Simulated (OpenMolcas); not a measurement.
# A workflow on AsH3 (arsine), part 2 of 3

OpenMolcas 26.06. The steps go on from the part before.

### 5 An energy scan at SC-NEVPT2(2,2)/ANO-R1 (sfX2C, pt2 variant SC-NEVPT2) (run 4)

The input, step4.inp:

```
>>> COPY $CurrDir/step2.RasOrb $Project.RasOrb
>>> ForEach K in (1, 2, 3, 4, 5, 6, 7, 8, 9)

&GATEWAY
  Coord=$CurrDir/point$K.xyz
  Basis=ANO-R1
  Group=NoSym

&SEWARD

&RASSCF
  FileOrb=$Project.RasOrb
  Spin=1
  Nactel=2 0 0
  Inactive=17
  Ras2=2
  OrbListing=Nothing

&CASPT2
  SC-NEVPT2
  Frozen=9
>>> EndDo
```

Started as:

```sh
$ export MOLCAS_MEM=1860
$ pymolcas step4.inp > step4.log
```

The log of the run:

```text
--- Start Module: gateway ---

                                              &GATEWAY

                       available to each process: 1.9 GB of memory, 1 thread

++    Symmetry information:
      ---------------------

                    Character Table for C1

                             E
                    a        1  x, y, xy, Rz, z, xz, Ry, yz, Rx, I
--

++    Basis set information:
      ----------------------

      Basis set label: AS.ANO-R...5S4P3D1F.

      Electronic valence basis set:
      ------------------
      Associated Effective Charge  33.000000 au
      Associated Actual Charge     33.000000 au
      Nuclear Model: Finite nucleus - Gaussian distribution
        Gaussian exponent, Xi/bohr**(-2):  2.50420E+08

      Shell  nPrim  nBasis  Cartesian Spherical Contaminant
         s      21       5        X
         p      15       4        X
         d       9       3                 X
         f       6       1                 X

      Basis set label: H.ANO-R...2S1P.

      Electronic valence basis set:
      ------------------
      Associated Effective Charge   1.000000 au
      Associated Actual Charge      1.000000 au
      Nuclear Model: Finite nucleus - Gaussian distribution
        Gaussian exponent, Xi/bohr**(-2):  2.12482E+09

      Shell  nPrim  nBasis  Cartesian Spherical Contaminant
         s       7       2        X
         p       4       1        X
--

++    Molecular structure info:
      -------------------------

                    ************************************************
                    **** Cartesian Coordinates / bohr, angstrom ****
                    ************************************************

     Center  Label                x              y              z                     x              y              z
        1      AS1             -0.301239       0.948312      -0.389106             -0.159409       0.501825      -0.205906
        2      H2               0.661215       1.191094       2.001976              0.349900       0.630300       1.059400
        3      H3              -1.911664      -1.306320       0.380202             -1.011609      -0.691275       0.201194
        4      H4               1.871379      -0.752631      -1.198854              0.990291      -0.398275      -0.634406

                    ***************************************
                    *    InterNuclear Distances / bohr    *
                    ***************************************

               1 AS1           2 H2            3 H3            4 H4
    1 AS1      0.000000
    2 H2       2.588925        0.000000
    3 H3       2.875529        3.935345        0.000000
    4 H4       2.875616        3.935463        4.136593        0.000000

                    *******************************************
                    *    InterNuclear Distances / angstrom    *
                    *******************************************

               1 AS1           2 H2            3 H3            4 H4
    1 AS1      0.000000
    2 H2       1.370000        0.000000
    3 H3       1.521665        2.082495        0.000000
    4 H4       1.521710        2.082558        2.188991        0.000000

                    **************************************
                    *    Valence Bond Angles / degree    *
                    **************************************
                          Atom centers                 Phi
                      2 H2       1 AS1      3 H3        91.99
                      2 H2       1 AS1      4 H4        91.99
                      3 H3       1 AS1      4 H4        91.99
--

            Nuclear Potential Energy             36.44850516 au

--- Stop Module: gateway /rc=_RC_ALL_IS_WELL_ ---

--- Start Module: seward ---

                                              &SEWARD

                       available to each process: 1.9 GB of memory, 1 thread

               SEWARD will generate:
                  Multipole Moment integrals up to order  2
                  Kinetic Energy integrals
                  Nuclear Attraction integrals (finite nuclei - Gaussian type)
                  One-Electron Hamiltonian integrals
                  Velocity integrals
                  Relativistic X2C integrals
                  Orbital angular momentum around ( -0.2815   0.9003  -0.3587 )
                  Velocity quadrupole around ( -0.2815   0.9003  -0.3587 )
                  Atomic mean-field integrals
                  Two-Electron Repulsion integrals

                   Integrals are discarded if absolute value <: 1.00E-14
                   Integral cutoff threshold is set to       <: 1.00E-16

            Nuclear Potential Energy             36.44850516 au

      Basis set specifications :
      Symmetry species         a
      Basis functions           54

--- Stop Module: seward /rc=_RC_ALL_IS_WELL_ ---
--- Module seward spent 5 seconds ---

--- Start Module: rasscf ---

                                              &RASSCF

                       available to each process: 1.9 GB of memory, 1 thread

      Header of the ONEINT file:
      --------------------------

      OrdInt status: non-squared

[... 78 lines left out ...]
                                         RASSCF iterations: Energy and convergence statistics
[... 23 lines left out ...]
      conf/sym  11     Coeff  Weight
[... 24 lines left out ...]
      Final state energy(ies):
[... 93 lines left out ...]
      Spin density orbitals for root   1 are written to the SPDORB.1 file
[... 93 lines left out ...]
      Reference energy:       -2260.8160876192
[... 16 lines left out ...]
      Total energy:           -2261.3095556924
[... 248 lines left out ...]
      Convergence after 12 iterations
[... 16 lines left out ...]
      Natural orbitals and occupation numbers for root  1
[... 23 lines left out ...]
::    RASSCF root number  1 Total energy:  -2260.82716560
[... 102 lines left out ...]
 ###    WARNING: User changed nr of frozen orbitals.                         ###
[... 84 lines left out ...]
      Total energy:           -2261.3194056380
[... 15 lines left out ...]
      Reference weight:           0.92536
[... 252 lines left out ...]
      Note: transformation to natural orbitals
[... 12 lines left out ...]
      *                                                    Final results                                                     *
[... 20 lines left out ...]
      Von Neumann Entropy (Root   1) =  0.13897
[... 147 lines left out ...]
      Imaginary shift                            0.00
[... 40 lines left out ...]
      Reference weight:           0.92479
[... 27 lines left out ...]
::    SC-NEVPT2 Root  1     Total energy:  -2261.31347968
[... 241 lines left out ...]
      printout of CI-coefficients larger than  0.05 for root  1
[... 12 lines left out ...]
++    Final optimization conditions:
[... 46 lines left out ...]
      Dipole Moment (debye):
[... 136 lines left out ...]
 Compute H0 matrices for state    1
[... 29 lines left out ...]
  FINAL SC-NEVPT2 RESULT:
[... 171 lines left out ...]
      Nuclear repulsion energy =   31.49843989
[... 91 lines left out ...]
      energy=   -2260.773625
[... 15 lines left out ...]
      RASSCF energy for state  1                  -2260.77362530
[... 102 lines left out ...]
      Natural orbitals for root   1 are written to the RASORB.1 file
[... 92 lines left out ...]
  FINAL PC-NEVPT2 RESULT:
[... 15 lines left out ...]
      Reference energy:       -2260.7736252968
[... 238 lines left out ...]
                                         RASSCF iterations: Energy and convergence statistics
[... 23 lines left out ...]
      conf/sym  11     Coeff  Weight
[... 24 lines left out ...]
      Final state energy(ies):
[... 93 lines left out ...]
      Spin density orbitals for root   1 are written to the SPDORB.1 file
[... 93 lines left out ...]
      Reference energy:       -2260.7448738638
[... 16 lines left out ...]
      Total energy:           -2261.2305547194
[... 246 lines left out ...]
      Convergence after 14 iterations
[... 16 lines left out ...]
      Natural orbitals and occupation numbers for root  1
[... 23 lines left out ...]
::    RASSCF root number  1 Total energy:  -2260.72643382
[... 101 lines left out ...]
 ###    WARNING: User changed nr of frozen orbitals.                         ###
[... 84 lines left out ...]
      Total energy:           -2261.2109565112
[... 15 lines left out ...]
      Reference weight:           0.92392
[... 252 lines left out ...]
      Note: transformation to natural orbitals
[... 12 lines left out ...]
      *                                                    Final results                                                     *
[... 20 lines left out ...]
      Von Neumann Entropy (Root   1) =  0.95772
[... 146 lines left out ...]
      Imaginary shift                            0.00
[... 40 lines left out ...]
      Reference weight:           0.92400
[... 27 lines left out ...]
::    SC-NEVPT2 Root  1     Total energy:  -2261.20196143
[... 241 lines left out ...]
      printout of CI-coefficients larger than  0.05 for root  1
[... 12 lines left out ...]
++    Final optimization conditions:
[... 46 lines left out ...]
      Dipole Moment (debye):
[... 11 lines left out ...]
      LoProp population analysis for root number:  1
      -----------------------------------------------

++    LoProp analysis:
      ----------------

++    Static properties:
      ------------------

      LoProp Charges per center

                   AS1      H2       H3       H4
      Nuclear     33.0000   1.0000   1.0000   1.0000
      Electronic -33.0141  -1.0024  -0.9918  -0.9918

      Total       -0.0141  -0.0024   0.0082   0.0082
--

      Natural Bond Order analysis for root number:  1

++    Natural Bond Order analysis
      ---------------------------
      Based on LoProp computed density
      -------------------------------------------------------------------------------------
      Atom A       Atom B       Bond Order
        AS1          H4             0.775
      -------------------------------------------------------------------------------------
      NBO located      1.550 electrons involved in    1 bonds.
      NBO located      0.998 non-bonded electrons on atom AS1
      NBO located      0.999 non-bonded electrons on atom AS1
      NBO located      1.000 non-bonded electrons on atom AS1
      NBO located      1.000 non-bonded electrons on atom AS1
      NBO located      1.000 non-bonded electrons on atom AS1
      NBO located      1.000 non-bonded electrons on atom AS1
      NBO located      1.000 non-bonded electrons on atom AS1
      NBO located      1.000 non-bonded electrons on atom AS1
      NBO located      1.000 non-bonded electrons on atom AS1
      NBO located      1.000 non-bonded electrons on atom AS1
      NBO located      1.000 non-bonded electrons on atom AS1
      NBO located      1.000 non-bonded electrons on atom AS1
      NBO located      1.000 non-bonded electrons on atom AS1
      The remaining    4.116 electrons are to be considered as diffuse
--

--

      Average orbitals are written to the RASORB file
      Natural orbitals for root   1 are written to the RASORB.1 file
      Spin density orbitals for root   1 are written to the SPDORB.1 file

--- Stop Module: rasscf /rc=_RC_ALL_IS_WELL_ ---
--- Module rasscf spent 3 seconds ---

--- Start Module: caspt2 ---

                                              &CASPT2

                       available to each process: 1.9 GB of memory, 1 thread

 ###############################################################################
 ###    WARNING: User changed nr of frozen orbitals.                         ###
 ###############################################################################

++    Wave function specifications:
      -----------------------------

      Number of closed shell electrons          16
      Number of electrons in active shells       2
      Max number of holes in RAS1 space          0
      Max number of electrons in RAS3 space      0
      Number of inactive orbitals                8
      Number of active orbitals                  2
      Number of secondary orbitals              35
      Spin quantum number                      0.0
      State symmetry                             1
      Number of CSFs                             3
      Number of CASSCF root(s) available         1
      NEVPT2 state passed to geometry opt.       1
      A file JOBMIX will be created
      This is a CASSCF or RASSCF reference function
--

++    Orbital specifications:
      -----------------------

      Symmetry species                           1
                                                 a
      Frozen orbitals                            9
      Inactive orbitals                          8
      Active orbitals                            2
      Secondary orbitals                        35
      Deleted orbitals                           0
      Number of basis functions                 54
--

++    NEVPT2 specifications:
      ----------------------

      Type of calculation                        SS-NEVPT2
      Internal contraction for energies          partially and strongly contracted
                                                 (PC-NEVPT2 and SC-NEVPT2)
      Denominator threshold for SC-NEVPT2        1.00E-09
      Fock operator                              state-specific
      0th-order Hamiltonian                      DYALL
      IPEA shift                                 0.00
      Real shift                                 0.00
      Imaginary shift                            0.00
      The input orbitals will be transformed to quasi-canonical
--

--------------------------------------------------------------------------------
 Estimated memory requirements:
  POLY3 :                   250070
  RHS:                      276730
  SIGMA :                   295360
  PRPCTL:                        0
 Available workspace:    232489548

++ NEVPT2 computation for group   1

********************************************************************************
 Multi-State initialization phase begins for group   1
--------------------------------------------------------------------------------
********************************************************************************
 Compute H0 matrices for state    1
--------------------------------------------------------------------------------
--------------------------------------------------------------------------------
 H0 matrices have been computed.

********************************************************************************
  NEVPT2 EQUATION SOLUTION
--------------------------------------------------------------------------------

  Total nr of NEVPT2 parameters:
   Before reduction:       68625
   After  reduction:       65292

 Variance of |WF0>:       5.7507987036
-----------------------------------------------------------------------------------------------------------------------------

  FINAL PC-NEVPT2 RESULT:

      Reference energy:       -2260.7159648492
      E2 (Non-variational):      -0.4833892486
      E2 (Variational):          -0.4833892486
      Total energy:           -2261.1993540977
      Residual norm:              0.0000000000
      Reference weight:           0.92408

      Contributions to the PC-NEVPT2 correlation energy
      Active & Virtual Only:         -0.0000239337
      One Inactive Excited:          -0.0337875024
      Two Inactive Excited:          -0.4495778125

  FINAL SC-NEVPT2 RESULT:

      Reference energy:       -2260.7159648492
      E2 (Non-variational):      -0.4833846048
      E2 (Variational):          -0.4833846048
      Total energy:           -2261.1993494539
      Residual norm:              0.0000000000
      Reference weight:           0.92410

      Contributions to the SC-NEVPT2 correlation energy
      Active & Virtual only:         -0.0000239352
      One Inactive Excited:          -0.0337829041
      Two Inactive Excited:          -0.4495777654

   (Skip denominator check etc. with SC-NEVPT2 wavefunction)

   (Skipping property calculation,
    use PROP keyword to activate)
--

  Total SC-NEVPT2 energies:
::    SC-NEVPT2 Root  1     Total energy:  -2261.19934945

  A NEW JOBIPH FILE NAMED 'JOBMIX' IS PREPARED.
********************************************************************************
--- Stop Module: caspt2 /rc=_RC_ALL_IS_WELL_ ---

>>> END FOREACH

.##################.
.# Happy landing! #.
.##################.

    Timing: Wall=94.57 User=79.46 System=13.95
```

It took 95 s on 1 thread of AMD EPYC 7R43 (Zen 3), shared host; peak memory 0.41 GiB.

The scan, from its lowest point:

```csv
H2–As1 (Å),energy (kJ/mol)
1.370,25.8
1.522,0.0
1.674,15.5
1.902,70.4
2.206,153.2
2.587,233.2
3.043,284.7
3.652,308.2
4.565,315.1
```

(Part 2 of 3 ends here.)
